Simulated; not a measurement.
# Cs3N: from a guess to a relaxed structure, part 3 of 4

The task: take a trial cell of Cs3N to zero force and stress.

DFT PBE, scalar-relativistic, plane waves, PAW. Earlier steps stand in the parts before.

## Step 5: Changed: starting moments, dr2_threshold 1.0e-09

Input file input.yaml:

```yaml
crystal:
  lattice:
    - [5.5041748996, 0.0, 0.0]
    - [0.0, 5.5041748996, 0.0]
    - [0.0, 0.0, 5.2182372204]
  atoms:
    - { symbol: Cs, position: [0.0, 0.5, 0.5], spin: -1.0 }
    - { symbol: Cs, position: [0.5, 0.0, 0.5], spin: 1.0 }
    - { symbol: Cs, position: [0.5, 0.5, 0.0], spin: 1.0 }
    - { symbol: "N", position: [0.0, 0.0, 0.0], spin: 2.0 }
basis:
  ecutwfc: 420
kpoints:
  mp_grid: { grid: [8, 8, 8] }
hamiltonian:
  xc: pbe
scf:
  occupations: { method: gaussian, width: 0.1 }
  convergence: { dr2_threshold: 1.0e-09 }
output:
  forces: true
  eigenvalues: true
  stress: true
magnetization:
  spin_polarized: true
```

Run with:

```sh
$ dft run input.yaml --threads 1 --pin off --max-ram 2048MiB --backend cpu --events-out ev --progress --plain --runs-dir out
```

The log of the run, shortened:

```text
Warning: output.stress: scf.convergence.dr2_threshold = 1e-9 eV is looser than the 4e-10 eV advised for a printed stress (1e-10 eV for each atom of the cell: 4). What an SCF threshold leaves in a stress goes as its square root, and in the free energy as the threshold itself, and one [...]
Warning: RAYON_NUM_THREADS=1 ignored (pool sized by the plan → 1); use --threads N
[...]
Pseudopotentials: kind: paw
Pseudopotential: Cs, paw, valence charge 9, recommended cutoff 420 eV (normal), Cs.paw
Pseudopotential: N, paw, valence charge 5, recommended cutoff 420 eV (normal), N.paw
Functional definition: PBE
[...]
E sigma→0 (E₀):  -17392.401031 eV
Entropy (-TS):   -0.017762 eV (-4.441 meV/atom)
Fermi energy:    6.924386 eV
[...]
--- Forces (eV/Å), atoms counted from 1 ---
  atom   1  Cs    -0.00000000     0.00000000     0.00000000
  atom   2  Cs     0.00000000     0.00000000     0.00000000
  atom   3  Cs     0.00000000     0.00000000     0.00000000
  atom   4  N     -0.00000000     0.00000000     0.00000000
[...]
--- Stress (GPa, compression-positive) ---
       -0.049580       0.000000       0.000000
        0.000000      -0.049581       0.000000
        0.000000       0.000000      -0.007987
  P = ⅓ Tr σ = -0.0357 GPa (-0.357 kbar)
--- Band table (eV; the first three rows and the last of 250) ---
[... band rows left out ...]
[...]
```

Wall time 1.7 min (1 thread of Arm Neoverse V2, shared host); peak memory 0.88 GiB.

| run | ending | energy change | pressure (GPa) | gap (eV) | abs. moment (μB) | force (eV/Å) | cycles | time |
| --- | --- | --- | --- | --- | --- | --- | --- | --- |
| step 4 | converged | 0 | 0.0 | 0.00 | 0.96 | 0.00 | - | 6.8 min |
| variant | converged | 0.0 meV/atom | 0.0 | 0.00 | 0.96 | 0.00 | 20 | 1.7 min |

The changed input (spin start and convergence setting) leaves the energy the same to the digits printed.

## Step 6: Second relaxation, mesh chosen anew

Input file input.yaml:

```yaml
crystal:
  lattice:
    - [5.5041748996, 0.0, 0.0]
    - [0.0, 5.5041748996, 0.0]
    - [0.0, 0.0, 5.2182372204]
  atoms:
    - { symbol: Cs, position: [0.0, 0.5, 0.5] }
    - { symbol: Cs, position: [0.5, 0.0, 0.5] }
    - { symbol: Cs, position: [0.5, 0.5, 0.0] }
    - { symbol: "N", position: [0.0, 0.0, 0.0], spin: 0.87 }
basis:
  ecutwfc: 420
kpoints:
  mp_grid: { grid: [8, 8, 10] }
hamiltonian:
  xc: pbe
scf:
  occupations: { method: gaussian, width: 0.1 }
output:
  forces: true
  stress: true
  eigenvalues: true
  populations: true
  write_density: true
  write_potential: true
  elf: true
  volumetric_format: npy
magnetization:
  spin_polarized: true
relax:
  adjacent_minimum: "off"
  f_tol: 0.01
  max_steps: 80
  cell: { stress_tol: 0.05 }
```

Run with:

```sh
$ dft run input.yaml --threads 1 --pin off --max-ram 2048MiB --backend cpu --events-out ev --progress --plain --runs-dir out
```

The log of the run, shortened:

```text
Warning: RAYON_NUM_THREADS=1 ignored (pool sized by the plan → 1); use --threads N
[...]
Pseudopotentials: kind: paw
Pseudopotential: Cs, paw, valence charge 9, recommended cutoff 420 eV (normal), Cs.paw
Pseudopotential: N, paw, valence charge 5, recommended cutoff 420 eV (normal), N.paw
Functional definition: PBE
[...]
Crystal: 4 atoms, lattice volume = 158.091 Å³
[...]
    - [5.5041748996, 0.0, 0.0]
    - [0.0, 5.5041748996, 0.0]
    - [0.0, 0.0, 5.2182372204]
  atoms:
    - { symbol: Cs, position: [0.0, 0.5, 0.5] }
    - { symbol: Cs, position: [0.5, 0.0, 0.5] }
    - { symbol: Cs, position: [0.5, 0.5, 0.0] }
    - { symbol: N, position: [0.0, 0.0, 0.0] }
--- Löwdin populations: 4 sites ---
  site symbol       q [e]    m [muB]
     0     Cs      8.2878    -0.0451
     1     Cs      8.2878    -0.0451
     2     Cs      8.2972    -0.0326
     3      N      6.1574     0.8507
  spilling = 0.030303 (of n_electrons = 32.000000)
```

It took 2.8 min on 1 thread of Arm Neoverse V2, shared host; peak memory 0.73 GiB.

Relaxation path:

```
step  E - E(step 1) (eV/cell)  largest force component (eV/Å)  pressure (GPa)  volume (Å³)
   1                   0.0000                          0.0000           -0.03       158.09
   2                   0.0000                          0.0000           -0.03       158.09
```

Step 1 is the start. Step 2 repeats the geometry before it on a plane-wave basis chosen anew for that cell, so its energy need not be comparable with the rows above.

|  | before | after | change |
| --- | --- | --- | --- |
| a (Å) | 5.504 | 5.504 | 0.0 % |
| b (Å) | 5.504 | 5.504 | 0.0 % |
| c (Å) | 5.218 | 5.218 | 0.0 % |
| volume (Å³/atom) | 39.52 | 39.52 | 0.0 % |
| shortest distance (Å) | 3.792 | 3.792 | 0.0 % |
| space group (0.01 Å) | P4/mmm | P4/mmm | same |

Forces and stress were held to the start's 16 operations: a distortion of lower symmetry was not tested.

Per atom:

| atom | moment in the atom's sphere (μB) | Löwdin electrons |
| --- | --- | --- |
| Cs1 | -0.02 | 8.29 |
| Cs2 | -0.02 | 8.29 |
| Cs3 | -0.03 | 8.30 |
| N4 | 0.79 | 6.16 |

The Löwdin counts miss 0.97 of the 32 electrons, which the atomic orbitals do not span, so they are no charges.

Density in a lattice plane of the grid's cell (edges 5.50 and 5.22 Å, at 0.000 of the third edge), which holds Cs and N.

Ten even steps from ' ' (-0.01 e/Å³) to '@' (3.47 e/Å³):
```
%%##++::..                              ..::++##
==--::..                                  ..::--
....                                          ..
                                                
                      ......                    
                  ..::::::::::..                
                ..::----::----::..              
              ..::--::......::--::..            
              ..::--::      ::--::..            
              ..::--::......::--::..            
                ..::----::----::..              
                  ..::::::::::..                
                      ......                    
                                                
....                                          ..
==--::..                                  ..::--
%%##++::..                              ..::++##
@@@@##--..                              ..--##@@
```
Columns run along the first of these edges and rows up along the second, over one cell in 24 and 18 even steps from the bottom left corner. Atoms in the plane (fractional): Cs at (0.50, 0.50), N at (0.00, 0.00).

ELF in the same plane.

Values, 12 rows by 12 columns:
```
0.64 0.81 0.75 0.47 0.18 0.05 0.03 0.05 0.18 0.47 0.75 0.81
0.73 0.69 0.52 0.19 0.06 0.10 0.15 0.10 0.06 0.19 0.52 0.69
0.43 0.37 0.18 0.06 0.23 0.60 0.72 0.60 0.23 0.06 0.18 0.37
0.18 0.12 0.05 0.18 0.74 0.89 0.88 0.89 0.74 0.18 0.05 0.12
0.07 0.05 0.06 0.53 0.88 0.73 0.34 0.73 0.88 0.53 0.06 0.05
0.05 0.03 0.08 0.65 0.89 0.40 0.02 0.40 0.89 0.65 0.08 0.03
0.07 0.05 0.06 0.53 0.88 0.73 0.34 0.73 0.88 0.53 0.06 0.05
0.18 0.12 0.05 0.18 0.74 0.89 0.88 0.89 0.74 0.18 0.05 0.12
0.43 0.37 0.18 0.06 0.23 0.60 0.72 0.60 0.23 0.06 0.18 0.37
0.73 0.69 0.52 0.19 0.06 0.10 0.15 0.10 0.06 0.19 0.52 0.69
0.64 0.81 0.75 0.47 0.18 0.05 0.03 0.05 0.18 0.47 0.75 0.81
0.04 0.75 0.81 0.57 0.29 0.09 0.05 0.09 0.29 0.57 0.81 0.75
```
Columns run along the first of these edges and rows up along the second, over one cell in 12 and 12 even steps from the bottom left corner. Atoms in the plane (fractional): Cs at (0.50, 0.50), N at (0.00, 0.00).

Both are smooth fields of the valence electrons: close to the nuclei they are not physical.

Spin density (up less down) in a lattice plane of the grid's cell (edges 5.50 and 5.22 Å, at 0.000 of the third edge), which holds Cs and N.

Values in e/Å³, 12 rows by 12 columns:
```
0.79 0.24 0.03 0.00 0.00 0.00 0.00 0.00 0.00 0.00 0.03 0.24
0.16 0.08 0.02 0.00 0.00 0.00 0.00 0.00 0.00 0.00 0.02 0.08
0.03 0.02 0.01 0.00 0.00 0.00 0.00 0.00 0.00 0.00 0.01 0.02
0.01 0.00 0.00 0.00 0.00 0.00 0.00 0.00 0.00 0.00 0.00 0.00
0.00 0.00 0.00 0.00 0.00 0.00 0.00 0.00 0.00 0.00 0.00 0.00
0.00 0.00 0.00 0.00 0.00 0.00 0.00 0.00 0.00 0.00 0.00 0.00
0.00 0.00 0.00 0.00 0.00 0.00 0.00 0.00 0.00 0.00 0.00 0.00
0.01 0.00 0.00 0.00 0.00 0.00 0.00 0.00 0.00 0.00 0.00 0.00
0.03 0.02 0.01 0.00 0.00 0.00 0.00 0.00 0.00 0.00 0.01 0.02
0.16 0.08 0.02 0.00 0.00 0.00 0.00 0.00 0.00 0.00 0.02 0.08
0.79 0.24 0.03 0.00 0.00 0.00 0.00 0.00 0.00 0.00 0.03 0.24
0.48 0.18 0.02 0.00 0.00 0.00 0.00 0.00 0.00 0.00 0.02 0.18
```
Columns run along the first of these edges and rows up along the second, over one cell in 12 and 12 even steps from the bottom left corner. Atoms in the plane (fractional): Cs at (0.50, 0.50), N at (0.00, 0.00).

The highest ELF values outside the cores: 0.86 beside N, off the lines to its neighbours, 0.7 Å from N; 0.59 between the atoms, 2.5 Å from Cs.

(Continued in part 4 of 4.)
